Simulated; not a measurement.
# Si4O8 sheet: relaxing the atoms and phonons, part 2 of 2

The task, for Si4O8 sheet: 2 runs in a chain (relaxing the atoms and phonons).

DFT PBE, scalar-relativistic, plane waves, PAW.

## Step 3: Phonons

It takes the final geometry of step 2.

The input, input.yaml:

```yaml
crystal:
  lattice:
    - [5.3199999145, 0.0, 0.0]
    - [-2.6599999572, 4.6072550741, 0.0]
    - [0.0, 0.0, 18.0]
  atoms:
    - { symbol: Si, position: [0.3333333333, 0.6666666667, 0.5902522597] }
    - { symbol: Si, position: [0.3333333333, 0.6666666667, 0.4097477403] }
    - { symbol: O, position: [0.3333333333, 0.6666666667, 0.5] }
    - { symbol: Si, position: [0.6666666667, 0.3333333333, 0.5902522597] }
    - { symbol: Si, position: [0.6666666667, 0.3333333333, 0.4097477403] }
    - { symbol: O, position: [0.6666666667, 0.3333333333, 0.5] }
    - { symbol: O, position: [0.5, 0.0, 0.620460997] }
    - { symbol: O, position: [0.5, 0.0, 0.379539003] }
    - { symbol: O, position: [0.0, 0.5, 0.620460997] }
    - { symbol: O, position: [0.0, 0.5, 0.379539003] }
    - { symbol: O, position: [0.5, 0.5, 0.620460997] }
    - { symbol: O, position: [0.5, 0.5, 0.379539003] }
scf:
  occupations: { method: fixed }
output:
  forces: true
hamiltonian:
  xc: pbe
kpoints:
  mp_grid: { grid: [4, 4, 1] }
phonons:
  method: dfpt
  dielectric: true
```

Started as:

```console
> dft run input.yaml --threads 4 --pin off --max-ram 7168MiB --backend cpu --events-out ev --progress --plain --runs-dir out
```

The program printed:

```text
Warning: phonons.dielectric: true without phonons.rigid_motions: the static dielectric tensor ε⁰ will be withheld (ε∞, Z* and the rows of modes are given); for a crystal or a slab, whose only rigid motions are the translations, set phonons.rigid_motions: translations
Warning: RAYON_NUM_THREADS=4 ignored (pool sized by the plan → 4); use --threads N
Engine: dft, x86_64-unknown-linux-gnu
Pseudopotentials: kind: paw
Pseudopotential: Si, paw, valence charge 4, recommended cutoff 420 eV (normal), Si.paw
Pseudopotential: O, paw, valence charge 6, recommended cutoff 420 eV (normal), O.paw
Functional definition: PBE
  parameter kappa = 0.804
  parameter beta = 0.06672455060314922
  exchange = pbe_x(kappa = kappa, mu = beta*pi^2/3)
  correlation = pbe_c(beta = beta)
Crystal: 12 atoms, lattice volume = 441.191 Å³
Basis set: ecut = 420 eV, 8575 PW (Γ), exchange–correlation on 72×72×250 points (8 copies of the dense FFT grid, shifted against one another)
Bands: 44, of which v1, the nominal top of the filled ones, is band 32 counted from 1 (31 counted from 0)
Symmetry: 24 space group operations
k-points: 10 of 16 (irreducible under 1 space group operation, time reversal used)
Non-local potential: Si, projectors of the file, l = 0: 2, l = 1: 2, l = 2: 2
Non-local potential: O, projectors of the file, l = 0: 2, l = 1: 2, l = 2: 1
PAW form: soft (Blöchl's): semilocal exchange-correlation on the pseudo side does not see the compensation charge
PAW one-centre angular grid: Si, 110 points (default); XC on 64 Gauss nodes
PAW one-centre angular grid: O, 110 points (default); XC on 64 Gauss nodes
Initial density: superposition of atomic densities (neutral atoms: chi_scale 0, normalization atom), corrected by the library's trained network
Initial wavefunctions: pseudopotential atomic-orbital guess
Functional: x = pbe(κ = 0.804, μ = 0.2195149727645171), c = pbe(β = 0.06672455060314922)
SCF iter   1: F=—  HF=-7096.109347 eV  |F-HF|=—  |Δ(HF+E_count)|=         —  Δρ=1.67e-3  dr2=1.57e-2  ethr=1.77e-3  ⟨swp⟩=5.3  Hψ=2074  notcnv=0  defer=96
preconditioner: auto → Resta (q_TF=auto, 1.978 Å⁻¹)  ε∞=1.8  [insulator: Δε(μ)=5.496 eV  Ē_g=16.010 eV  n_scr=64 (ndim 8)  ℏωp=14.1 eV  f_vac=0.644  ε∞_Penn≈1.8  vacuum switching on, ρ_ref=1.9e-2 e/Å³]
SCF iter   2: F=—  HF=-7096.108596 eV  |F-HF|=—  |Δ(HF+E_count)|=   7.51e-4  Δρ=8.89e-4  dr2=2.11e-3  ethr=2.45e-5  ⟨swp⟩=3.4  Hψ=810  notcnv=0  defer=100
SCF iter   3: F=—  HF=-7096.109391 eV  |F-HF|=—  |Δ(HF+E_count)|=   7.95e-4  Δρ=3.34e-4  dr2=4.49e-4  ethr=3.30e-6  ⟨swp⟩=2.7  Hψ=667  notcnv=0  defer=100
SCF iter   4: F=—  HF=-7096.109927 eV  |F-HF|=—  |Δ(HF+E_count)|=   5.36e-4  Δρ=1.01e-4  dr2=3.77e-5  ethr=7.01e-7  ⟨swp⟩=3.3  Hψ=621  notcnv=0  defer=100
SCF iter   5: F=—  HF=-7096.109969 eV  |F-HF|=—  |Δ(HF+E_count)|=   4.14e-5  Δρ=3.17e-5  dr2=2.90e-6  ethr=5.89e-8  ⟨swp⟩=3.0  Hψ=639  notcnv=0  defer=100
SCF iter   6: F=—  HF=-7096.109973 eV  |F-HF|=—  |Δ(HF+E_count)|=   4.36e-6  Δρ=7.03e-6  dr2=1.11e-7  ethr=4.53e-9  ⟨swp⟩=2.0  Hψ=680  notcnv=0  defer=100
SCF iter   7: F=—  HF=-7096.109974 eV  |F-HF|=—  |Δ(HF+E_count)|=   1.35e-6  Δρ=9.18e-7  dr2=3.36e-9  ethr=1.74e-10  ⟨swp⟩=2.0  Hψ=674  notcnv=0  defer=100
SCF iter   8: F=-7096.109974 eV  HF=-7096.109974 eV  |F-HF|=1.76e-10  |Δ(HF+E_count)|=  9.46e-11  Δρ=1.55e-7  dr2=4.94e-11  ethr=1.00e-12  ⟨swp⟩=23.1  Hψ=4525  notcnv=0
SCF 1 converged in 8 iterations: F = -7096.109974 eV  dr2 = 4.94e-11
NSCF: frozen V_eff on 1 k-points
DFPT response loops at Γ: preconditioner auto → none (the input reference at scf.mixing.eps_inf says where Resta's filter doesn't serve); β = 0.50; Broyden in place of MSR1
SCF converged after 8 iterations
Free energy (F): -7096.109974 eV
Harris-Foulkes:  -7096.109974 eV  (|F-HF|=1.76e-10)
Internal energy: -7096.109974 eV  (E = F + TS)
E sigma→0 (E₀):  -7096.109974 eV
Fermi energy:    -4.282773 eV
--- Per-component energies (eV) ---
  E_band       = -720.482900
  E_kinetic    = 1604.514759
  E_local      = -23190.622085  (includes V_loc(G=0)·N_el)
  E_nonlocal   = 478.921586
  E_hartree    = 10819.116886
  E_xc         = -815.193324
  E_vxc        = -945.986146  (∫ρ·V_xc dr)
  E_paw        = -3324.232221  (= ΣΔE_a)
  E_vpaw       = -305.565698  (= ΣTr[D̂ρ^β])
  E_aug_tail   = 0.020648  (compensation charges beyond the density's cutoff)
  E_ewald      = 7331.363776
  E_smearing   = -0.000000  (= −TS)
  E_closure    = -0.000000  (closes the sum)
  Σ components = -7096.109974   (vs F -7096.109974, Δ=0.00e0)
--- Forces (eV/Å), atoms counted from 1 ---
  atom   1  Si     0.00000000    -0.00000000    -0.00006224
  atom   2  Si     0.00000000    -0.00000000     0.00006224
  atom   3  O      0.00000000    -0.00000000     0.00000000
  atom   4  Si    -0.00000000     0.00000000    -0.00006224
  atom   5  Si    -0.00000000     0.00000000     0.00006224
  atom   6  O     -0.00000000     0.00000000     0.00000000
  atom   7  O      0.00000000    -0.00000000    -0.00001637
  atom   8  O      0.00000000     0.00000000     0.00001637
  atom   9  O     -0.00000000     0.00000000    -0.00001637
  atom  10  O      0.00000000     0.00000000     0.00001637
  atom  11  O     -0.00000000     0.00000000    -0.00001637
  atom  12  O      0.00000000    -0.00000000     0.00001637
  max |Σ_I F_I| component: 3.39e-21 eV/Å
--- Band table (eV; the first three rows and the last of 10) ---
  k-point 0: bands = ["-23.7157", "-23.2155", "-22.1475", "-21.7739", "-21.7003", "-21.7003", "-21.6864", "-21.6864", "-13.8538", "-12.9209", "-11.5037", "-9.8208", "-9.5584", "-9.5584", "-9.4164", "-9.4164", "-7.6966", "-7.6966", "-7.2087", "-6.2809", "-6.2809", "-6.2227", "-6.1619", "-6.1619", "-6.0068", "-6.0068", "-5.5621", "-5.5621", "-4.7495", "-4.7495", "-4.2871", "-4.2828", "1.1989", "2.4621", "3.3888", "3.7455", "4.0993", "4.2556", "4.7899", "4.9779", "5.1846", "5.1846", "6.0072", "6.2353"]
  k-point 1: bands = ["-23.5656", "-23.0580", "-22.4518", "-21.9349", "-21.7412", "-21.7050", "-21.6909", "-21.6408", "-13.3953", "-12.4715", "-11.5619", "-9.9230", "-9.8861", "-9.6428", "-9.3832", "-9.2489", "-7.7848", "-7.6859", "-7.2027", "-6.5976", "-6.5670", "-6.2163", "-6.1789", "-6.0991", "-5.9994", "-5.9958", "-5.5626", "-5.5515", "-4.9330", "-4.8184", "-4.6594", "-4.5649", "1.9095", "2.9935", "3.7385", "4.2213", "4.5394", "4.6007", "4.8455", "5.1867", "5.5340", "5.5392", "5.5896", "6.1837"]
  k-point 2: bands = ["-23.3044", "-22.8242", "-22.7843", "-22.2949", "-21.7097", "-21.6954", "-21.6915", "-21.6394", "-12.7264", "-11.8113", "-11.7892", "-10.4601", "-10.0592", "-9.8703", "-9.1766", "-9.0584", "-7.8860", "-7.7503", "-7.2262", "-6.8490", "-6.7614", "-6.2061", "-6.1233", "-6.0414", "-6.0063", "-5.9834", "-5.6244", "-5.4904", "-5.1850", "-5.0402", "-4.9623", "-4.7164", "3.3018", "3.3653", "3.8048", "4.2975", "4.8684", "5.0694", "5.1243", "5.3989", "5.6560", "5.7326", "5.7874", "6.0495"]
  k-point 9: bands = ["-23.3044", "-22.8242", "-22.7843", "-22.2949", "-21.7097", "-21.6954", "-21.6915", "-21.6394", "-12.7264", "-11.8113", "-11.7892", "-10.4601", "-10.0592", "-9.8703", "-9.1766", "-9.0584", "-7.8860", "-7.7503", "-7.2262", "-6.8490", "-6.7614", "-6.2061", "-6.1233", "-6.0414", "-6.0063", "-5.9834", "-5.6244", "-5.4904", "-5.1850", "-5.0402", "-4.9623", "-4.7164", "3.3018", "3.3653", "3.8048", "4.2975", "4.8684", "5.0694", "5.1243", "5.3989", "5.6560", "5.7326", "5.7874", "6.0495"]
--- Phonons (Γ-DFPT): 7 representative perturbations + reference, on 10 of 16 k-points (Σ response iterations 29) ---
  k mesh reduced under 1 symmetry operation, with k and −k counted as one. Each operation leaves every solved perturbation unchanged. A smaller set is not considered because the run solves the response to a homogeneous field
  ASR residual: 1.429e-3 → 0.000e0 eV/Å²; symmetrization residual: 2.539e-5 eV/Å²
  ASR residual per site (eV/Å²): 8.12e-4 8.12e-4 1.43e-3 8.12e-4 8.12e-4 1.43e-3 2.22e-5 2.22e-5 2.22e-5 2.22e-5 2.22e-5 2.22e-5
  Γ frequencies (cm⁻¹): 0.00 0.00 0.00 58.86 59.56 116.85 116.85 135.57 135.57 254.05 254.05 314.28 354.27 354.27 367.27 395.01 395.01 406.76 406.76 436.23 436.23 610.49 634.82 772.27 772.27 772.85 772.85 816.30 1012.18 1012.18 1013.31 1013.31 1050.06 1091.63 1102.71 1234.12
  ε∞ (high-frequency dielectric tensor):
        1.519246    -0.000000     0.000000
       -0.000000     1.519246     0.000000
        0.000000     0.000000     1.284951
  ε⁰ (static dielectric tensor): not given — the deck does not say what the cell's rigid motions are, and on a molecule in a box or a wire the rigid rotations would enter the sum over the modes at Γ. For a crystal or a slab, whose only rigid motions are the translations, set phonons.rigid_motions: translations.
  Born effective charges Z* (e; rows j = field, columns β = displacement):
    site 0:
         3.40343   -0.00000   -0.00000
        -0.00000    3.40343    0.00000
         0.00000   -0.00000    1.72749
    site 1:
         3.40343   -0.00000    0.00000
        -0.00000    3.40343   -0.00000
        -0.00000    0.00000    1.72749
    site 2:
        -1.08067    0.00000   -0.00000
         0.00000   -1.08067   -0.00000
        -0.00000   -0.00000   -1.52607
    site 3:
         3.40343   -0.00000    0.00000
        -0.00000    3.40343    0.00000
        -0.00000    0.00000    1.72749
    site 4:
         3.40343   -0.00000    0.00000
        -0.00000    3.40343   -0.00000
         0.00000   -0.00000    1.72749
    site 5:
        -1.08067    0.00000   -0.00000
         0.00000   -1.08067   -0.00000
        -0.00000   -0.00000   -1.52607
    site 6:
        -0.95437   -0.00000   -0.00000
        -0.00000   -2.86309   -0.00000
        -0.00000   -0.00000   -0.64297
    site 7:
        -0.95437   -0.00000   -0.00000
        -0.00000   -2.86309   -0.00000
        -0.00000   -0.00000   -0.64297
    site 8:
        -2.38591   -0.82650   -0.00000
        -0.82650   -1.43155    0.00000
        -0.00000   -0.00000   -0.64297
    site 9:
        -2.38591   -0.82650   -0.00000
        -0.82650   -1.43155    0.00000
        -0.00000   -0.00000   -0.64297
    site 10:
        -2.38591    0.82650   -0.00000
         0.82650   -1.43155   -0.00000
        -0.00000   -0.00000   -0.64297
    site 11:
        -2.38591    0.82650   -0.00000
         0.82650   -1.43155    0.00000
        -0.00000   -0.00000   -0.64297
  Z* charge neutrality: 5.373e-5 e pre-enforcement
  k-mesh period / interband length: 21.3 Å / 1.03 Å = 20.58 at k = (0.0000, 0.0000, 0.0000), direct gap 5.482 eV — 14 or more, which is no proof of convergence; an axis of the mesh has one division: compare the results on two meshes, or along an axis of vacuum in a longer cell
  optical modes at Γ without the LO–TO term, one row a degenerate level:
      ω (cm⁻¹)  modes    IR ((D/Å)²/amu)
         58.86      1             0.0000
         59.56      1             0.0000
        116.85      2             0.0000
        135.57      2             0.0000
        254.05      2             1.4075
        314.28      1             0.0000
        354.27      2             0.0000
        367.27      1             0.0000
        395.01      2             0.0000
        406.76      2            30.4350
        436.23      2             0.0000
        610.49      1             0.0000
        634.82      1             5.0270
        772.27      2             0.0000
        772.85      2             0.0000
        816.30      1             0.0000
       1012.18      2             0.0000
       1013.31      2           129.8200
       1050.06      1             0.0000
       1091.63      1             0.0000
       1102.71      1             0.0000
       1234.12      1            15.0721
  optical modes at Γ + LO–TO along q̂ = [1.0000, 0.0000, 0.0000]:
      ω (cm⁻¹)  modes    IR ((D/Å)²/amu)
         58.86      1             0.0000
         59.56      1             0.0000
        116.85      2             0.0000
        135.57      2             0.0000
        254.05      1             0.7037
        256.63      1             0.2422
        314.28      1             0.0000
        354.27      2             0.0000
        367.27      1             0.0000
        395.01      2             0.0000
        406.76      1            15.2175
        436.23      2             0.0000
        452.39      1             9.8422
        610.49      1             0.0000
        634.82      1             5.0270
        772.27      2             0.0000
        772.85      2             0.0000
        816.30      1             0.0000
       1012.18      2             0.0000
       1013.31      1            64.9100
       1050.06      1             0.0000
       1091.63      1             0.0000
       1102.71      1             0.0000
       1115.12      1            70.7468
       1234.12      1            15.0721
  optical modes at Γ + LO–TO along q̂ = [0.0000, 1.0000, 0.0000]:
      ω (cm⁻¹)  modes    IR ((D/Å)²/amu)
         58.86      1             0.0000
         59.56      1             0.0000
        116.85      2             0.0000
        135.57      2             0.0000
        254.05      1             0.7037
        256.63      1             0.2422
        314.28      1             0.0000
        354.27      2             0.0000
        367.27      1             0.0000
        395.01      2             0.0000
        406.76      1            15.2175
        436.23      2             0.0000
        452.39      1             9.8422
        610.49      1             0.0000
        634.82      1             5.0270
        772.27      2             0.0000
        772.85      2             0.0000
        816.30      1             0.0000
       1012.18      2             0.0000
       1013.31      1            64.9100
       1050.06      1             0.0000
       1091.63      1             0.0000
       1102.71      1             0.0000
       1115.12      1            70.7468
       1234.12      1            15.0721
  optical modes at Γ + LO–TO along q̂ = [0.0000, 0.0000, 1.0000]:
      ω (cm⁻¹)  modes    IR ((D/Å)²/amu)
         58.86      1             0.0000
         59.56      1             0.0000
        116.85      2             0.0000
        135.57      2             0.0000
        254.05      2             1.4075
        314.28      1             0.0000
        354.27      2             0.0000
        367.27      1             0.0000
        395.01      2             0.0000
        406.76      2            30.4350
        436.23      2             0.0000
        610.49      1             0.0000
        648.83      1             4.5435
        772.27      2             0.0000
        772.85      2             0.0000
        816.30      1             0.0000
       1012.18      2             0.0000
       1013.31      2           129.8200
       1050.06      1             0.0000
       1091.63      1             0.0000
       1102.71      1             0.0000
       1257.25      1            15.5557
```

Run time: 85 s. Hardware: 4 threads of Intel Xeon Platinum 8259CL at 2.50GHz (Skylake/Cascade Lake), shared host; peak memory 1.5 GiB.

The optical modes at Γ, the three translations left out and without the macroscopic field of LO modes (i: imaginary):

```
cm⁻¹    meV  modes  IR intensity ((D/Å)²/amu)
  59    7.3      1                       0.00
  60    7.4      1                       0.00
 117   14.5      2                       0.00
 136   16.8      2                       0.00
 254   31.5      2                       1.41
 314   39.0      1                       0.00
 354   43.9      2                       0.00
 367   45.5      1                       0.00
 395   49.0      2                       0.00
 407   50.4      2                      30.43
 436   54.1      2                       0.00
 610   75.7      1                       0.00
 635   78.7      1                       5.03
 772   95.7      2                       0.00
 773   95.8      2                       0.00
 816  101.2      1                       0.00
1012  125.5      2                       0.00
1013  125.6      2                     129.82
1050  130.2      1                       0.00
1092  135.3      1                       0.00
1103  136.7      1                       0.00
1234  153.0      1                      15.07
```

Diagonal Born charges in e, distinct sites:

```
atom   Z*xx   Z*yy   Z*zz   mean
 Si1   3.40   3.40   1.73   2.84
  O3  -1.08  -1.08  -1.53  -1.23
  O7  -0.95  -2.86  -0.64  -1.49
```

## Step 4: The runs side by side

The summary covers parts 1 to 2.

| step | energy (eV) | gap on the mesh (eV) | time |
| --- | --- | --- | --- |
| 2 | -7096.110 | 5.48 | 14 s |

```
                                 quantity                         value
optical modes at Γ (without the LO field)               59 to 1234 cm⁻¹
                     ε∞, principal values              1.28, 1.52, 1.52
                        mean Born charges  Si +2.84, O -1.49 to -1.23 e
```

In words: The dielectric values are those of the cell with its vacuum, not of the layer alone. No zone-centre mode is imaginary. That tests stability at Γ alone. ε∞ is 1.28, 1.52, 1.52.

The gaps are Kohn-Sham values of a semilocal functional, not quasiparticle or optical gaps. Such gaps usually fall short of the measured ones.
